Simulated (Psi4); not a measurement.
**InSiH3ClO (SMILES [SiH3][O][In][Cl]) at U-wB97M-V/def2-SVP (core potential)**

Aim: the vertical doublet–quartet gap of InSiH3ClO at U-wB97M-V/def2-SVP (core potential), from 2 runs. 

Program for the calculation: Psi4 1.11.

**1. The system as given**

InSiH3ClO has 7 atoms, charge 0, and is taken as a doublet. SMILES: `[SiH3][O][In][Cl]`. The shape is that of a PBE0-D4/def2-TZVP optimisation. This is one conformer, not always the lowest.

Bond lengths: Si1–O2 1.634 Å, O2–In3 1.993 Å, In3–Cl4 2.351 Å, Si1–H5 1.491 Å, Si1–H6 1.486 Å, Si1–H7 1.491 Å. Angles: Si1–O2–In3 137.3°, O2–In3–Cl4 115.6°, O2–Si1–H5 111.6°, O2–Si1–H6 108.5°, O2–Si1–H7 111.6°, H5–Si1–H6 108.8°, H5–Si1–H7 107.5°, H6–Si1–H7 108.8°.

**2. The energy at U-wB97M-V/def2-SVP (core potential)**

job.py

```python
import psi4

psi4.set_memory(2200000000)
psi4.set_num_threads(1)
psi4.set_output_file('psi4.out', False)

mol = psi4.geometry("""
0 2
Si     0.03136945     2.16298052     0.87078580
O      0.38493721    -0.83450306     0.21637364
In    -0.82694415    -3.25656503    -2.40108601
Cl     0.62493243    -7.43267079    -1.96758284
H      0.93768210     3.79740465    -1.23833753
H      1.51877289     2.75484274     3.17833037
H     -2.67093890     2.80832199     1.34151658
units bohr
symmetry c1
""")

options = {'basis': 'def2-SVP', 'reference': 'uks', 'puream': True, 'e_convergence': 1e-09, 'd_convergence': 1e-08, 'scf_type': 'pk', 'dft_radial_points': 99, 'dft_spherical_points': 590, 'maxiter': 100}
psi4.set_options(options)

e, wfn = psi4.energy('wb97m-v', molecule=mol, return_wfn=True)
print(f'total energy {e:.8f} hartree = {e * 27.211386:.5f} eV')
```

On the command line:

```bash
$ python job.py
```

psi4.out, shortened:

```text
[...]
    !!!  WARNING: ECP capability is in beta. Please check occupations closely.  !!!
[...]
  Running in c1 symmetry.
[...]
  Nuclear repulsion =  283.742748805368649
[...]
  Multiplicity = 2
[...]
  Nalpha       = 32
  Nbeta        = 31
[...]
    Number of basis functions: 91
[...]
   @UKS iter   1: -1016.26208173426301   -1.37856e+00   7.81530e-03 ADIIS/DIIS
[...]
   @UKS iter  14: -1016.50612168865530   -9.43601e-12   5.26837e-09 DIIS
[...]
   @S^2 Observed:                7.551768837E-01
[...]
    Orbital Energies [Eh]
    ---------------------
    Alpha Occupied:
       1A   -101.824143     2A    -66.412539     3A    -19.335150
       4A     -9.623767     5A     -7.335053     6A     -7.327716
       7A     -7.327434     8A     -5.456625     9A     -4.858654
      10A     -3.775531    11A     -3.773729    12A     -3.773621
      13A     -3.256623    14A     -3.251526    15A     -3.248313
      16A     -1.079398    17A     -0.947246    18A     -0.918454
      19A     -0.916820    20A     -0.916438    21A     -0.909846
      22A     -0.883129    23A     -0.643805    24A     -0.549359
      25A     -0.485362    26A     -0.480178    27A     -0.473749
      28A     -0.414793    29A     -0.412541    30A     -0.406358
      31A     -0.394114    32A     -0.329593
[...]
  @UKS Final Energy: -1016.50612168865530
   => Energetics <=
    Nuclear Repulsion Energy =            283.7427488053686488
    One-Electron Energy =               -2042.6854722627394949
    Two-Electron Energy =                 798.5130462299589453
    DFT Exchange-Correlation Energy =     -56.3291851826955607
    Empirical Dispersion Energy =           0.0000000000000000
    VV10 Nonlocal Energy =                  0.2527407214522640
    Total Energy =                      -1016.5061216886552984
  UHF NO Occupations:
  HONO-2 :   30  A 1.9988826
  HONO-1 :   31  A 1.9986924
[...]
 Multipole Moments:
 ------------------------------------------------------------------------------------
     Multipole            Electronic (a.u.)      Nuclear  (a.u.)        Total (a.u.)
 ------------------------------------------------------------------------------------
 L = 1.  Multiply by 2.5417464519 to convert [e a0] to [Debye]
 Dipole X            :        -18.3884565           17.7941357           -0.5943209
 Dipole Y            :        -22.6514465           23.0309262            0.3794796
 Dipole Z            :        -34.3623578           33.6771639           -0.6851940
 Magnitude           :                                                    0.9832156
[...]
```

On the terminal:

```text
total energy -1016.50612169 hartree = -27660.54045 eV
```

Wall time 98 s (1 thread of Intel Xeon 6975P-C (Granite Rapids), shared host); peak memory 1.3 GiB.

**3. The quartet, same level**

job.json

```json
{
 "schema_name": "qcschema_input",
 "schema_version": 1,
 "molecule": {
  "schema_name": "qcschema_molecule",
  "schema_version": 2,
  "symbols": ["Si", "O", "In", "Cl", "H", "H", "H"],
  "geometry": [0.03136945, 2.16298052, 0.8707858, 0.38493721, -0.83450306, 0.21637364, -0.82694415, -3.25656503, -2.40108601, 0.62493243, -7.43267079, -1.96758284, 0.9376821, 3.79740465, -1.23833753, 1.51877289, 2.75484274, 3.17833037, -2.6709389, 2.80832199, 1.34151658],
  "molecular_charge": 0,
  "molecular_multiplicity": 4,
  "fix_symmetry": "c1",
  "fix_com": true,
  "fix_orientation": true
 },
 "driver": "energy",
 "model": {
  "method": "wb97m-v",
  "basis": "def2-SVP"
 },
 "keywords": {
  "reference": "uks",
  "puream": true,
  "e_convergence": 1e-09,
  "d_convergence": 1e-08,
  "scf_type": "pk",
  "dft_radial_points": 99,
  "dft_spherical_points": 590,
  "maxiter": 100
 }
}
```

On the command line:

```bash
$ psi4 --qcschema job.json -n 1 --memory 2200MB
```

stdout, shortened:

```text
[...]
    !!!  WARNING: ECP capability is in beta. Please check occupations closely.  !!!
[...]
  Running in c1 symmetry.
[...]
  Nuclear repulsion =  283.742748805368592
[...]
  Multiplicity = 4
[...]
  Nalpha       = 33
  Nbeta        = 30
[...]
    Number of basis functions: 91
[...]
   @UKS iter   1: -1015.99466475235499   -1.15883e+00   7.94219e-03 DIIS/ADIIS
[...]
   @UKS iter  29: -1016.29518559011160   -6.70752e-12   6.85469e-09 DIIS
[...]
   @S^2 Observed:                3.759536388E+00
[...]
  @UKS Final Energy: -1016.29518559011160
   => Energetics <=
    Nuclear Repulsion Energy =            283.7427488053685920
    One-Electron Energy =               -2041.5347942999280804
    Two-Electron Energy =                 797.5104907216490346
    DFT Exchange-Correlation Energy =     -56.2652694191077813
    Empirical Dispersion Energy =           0.0000000000000000
    VV10 Nonlocal Energy =                  0.2516386019065666
    Total Energy =                      -1016.2951855901116005
  UHF NO Occupations:
  HONO-2 :   31  A 1.0000000
  HONO-1 :   32  A 1.0000000
[...]
 Multipole Moments:
 ------------------------------------------------------------------------------------
     Multipole            Electronic (a.u.)      Nuclear  (a.u.)        Total (a.u.)
 ------------------------------------------------------------------------------------
 L = 1.  Multiply by 2.5417464519 to convert [e a0] to [Debye]
 Dipole X            :          3.3330820           -3.4377898           -0.1047078
 Dipole Y            :        164.5698257         -161.7769969            2.7928288
 Dipole Z            :         67.5889139          -66.6682147            0.9206992
 Magnitude           :                                                    2.9425403
[...]
```

The result, in JSON:

```text
{
 "driver": "energy",
 "model": {
  "method": "wb97m-v",
  "basis": "def2-SVP"
 },
 "success": true,
 "return_result": -1016.2951855901116,
 "properties": {
  "calcinfo_nbasis": 91,
  "calcinfo_nmo": 91,
  "calcinfo_nalpha": 33,
  "calcinfo_nbeta": 30,
  "calcinfo_natom": 7,
  "nuclear_repulsion_energy": 283.7427488053686,
  "return_energy": -1016.2951855901116,
  "scf_one_electron_energy": -2041.534794299928,
  "scf_two_electron_energy": 797.510490721649,
  "scf_vv10_energy": 0.2516386019065666,
  "scf_xc_energy": -56.26526941910778,
  "scf_dipole_moment": [-0.10470778714771223, 2.7928287777144476, 0.9206991853530866],
  "scf_total_energy": -1016.2951855901116,
  "scf_iterations": 29
 }
}
```

Wall time 3.3 min (1 thread of Intel Xeon 6975P-C (Granite Rapids), shared host); peak memory 1.3 GiB.

**4. Results**

Level: U-wB97M-V/def2-SVP (core potential).

| quantity | value |
| --- | --- |
| doublet: total energy | -1016.50612 Eh |
| doublet: dipole moment | 2.50 D |
| doublet: HOMO energy (highest over α and β) | -8.97 eV |
| doublet: LUMO energy (lowest over α and β) | -2.53 eV |
| doublet: ⟨S²⟩ | 0.755 |
| quartet: total energy | -1016.29519 Eh |
| quartet: dipole moment | 7.48 D |
| quartet: HOMO energy (highest over α and β) | -4.87 eV |
| quartet: ⟨S²⟩ | 3.760 |
| vertical energy of the quartet above the doublet | 5.740 eV |

**Reading.** At this shape the quartet lies 5.74 eV (132 kcal/mol) above the doublet.
